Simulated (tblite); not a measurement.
**BSiH4Br (SMILES B[SiH2]Br) at GFN2-xTB**

Wanted: the polarisability of BSiH4Br. The job is set up through a Python script.

The results are computed with tblite 0.8.0.

23 further runs of the same task are left out: 23 set aside as unsound or not needed.

## (1) The system as given

BSiH4Br has 7 atoms, charge 0, and is taken as a singlet. As SMILES, `B[SiH2]Br`. The coordinates come from a GFN2-xTB relaxation.

Bond lengths: B1–Si2 1.947 Å, Si2–Br3 2.244 Å, B1–H4 1.169 Å, B1–H5 1.169 Å, Si2–H6 1.467 Å, Si2–H7 1.467 Å. Angles: B1–Si2–Br3 112.1°, B1–Si2–H6 116.9°, B1–Si2–H7 116.8°, Br3–Si2–H6 101.0°, Br3–Si2–H7 101.1°, Si2–B1–H4 122.8°, Si2–B1–H5 119.8°, H6–Si2–H7 106.8°, H4–B1–H5 117.4°.

## (2) The response to a field at GFN2-xTB

Input file input.xyz:

```xyz
7
start geometry
B     -1.011410     0.140230    -0.730440
Si     0.583910     0.120940     0.384960
Br     1.079920    -1.943720     1.112090
H     -1.611260    -0.827540    -0.993180
H     -1.402840     1.151900    -1.167380
H      0.516480     0.855200     1.652850
H      1.845200     0.502990    -0.258910
```

Input file job.py:

```python
"""GFN2-xTB finite-field polarizability"""
import json
import numpy as np
from tblite.interface import Calculator
from tblite.library import ffi
from tblite.interface import symbols_to_numbers

symbols = list(map(str, np.loadtxt("input.xyz", skiprows=2, usecols=0, dtype=str, ndmin=1)))
numbers = np.array(symbols_to_numbers(symbols))
positions = np.loadtxt("input.xyz", skiprows=2, usecols=(1, 2, 3), ndmin=2) / 0.529177210903

def dipole(field):
    tb = Calculator("GFN2-xTB", numbers, positions, charge=0, uhf=0)
    tb.set("verbosity", 0)
    tb.set("accuracy", 0.01)
    tb.add("electric-field", ffi.new("double[3]", list(field)))
    return tb.singlepoint()

F = 0.001  # field step, atomic units
result = dipole([0.0, 0.0, 0.0])
alpha = np.array([(dipole(F * v).get('dipole') - dipole(-F * v).get('dipole')) / (2 * F) for v in np.eye(3)])
print(f"E = {result.get('energy'):.8f} Eh")
print("polarizability tensor (bohr^3)")
for row in alpha:
    print("".join(f"{v:12.4f}" for v in row))
w = np.linalg.eigvalsh((alpha + alpha.T) / 2)
print("principal values", np.round(w, 3), " isotropic %.3f" % w.mean())
out = {k: np.asarray(result.get(k)).tolist() for k in ("energy", "gradient", "charges", "dipole", "orbital-energies", "orbital-occupations")}
out.update(symbols=symbols, positions=(positions * 0.529177210903).tolist(), alpha=alpha.tolist())
json.dump(out, open("results.json", "w"))
```

Started as:

```bash
python job.py
```

Standard output:

```text
E = -9.10738194 Eh
polarizability tensor (bohr^3)
     84.4746    -12.8401      2.4456
    -12.8411    124.4458    -16.6423
      2.4469    -16.6417     89.1449
principal values [ 79.368  84.332 134.365]  isotropic 99.355
```

Run time: 0.19 s. Hardware: 1 thread of Intel Xeon at 2.70GHz, shared host.

## (3) Outcome

At GFN2-xTB:

| quantity | value |
| --- | --- |
| total energy | -9.10738 Eh |
| dipole moment | 6.30 D |
| HOMO energy | -11.01 eV |
| LUMO energy | -8.70 eV |
| HOMO–LUMO gap | 2.31 eV |
| largest force on an atom | 0.005 eV/Å |
| mean static polarisability | 99.4 bohr³ |

Mulliken charges run from -0.25 on Br3 to +0.45 on Si2.
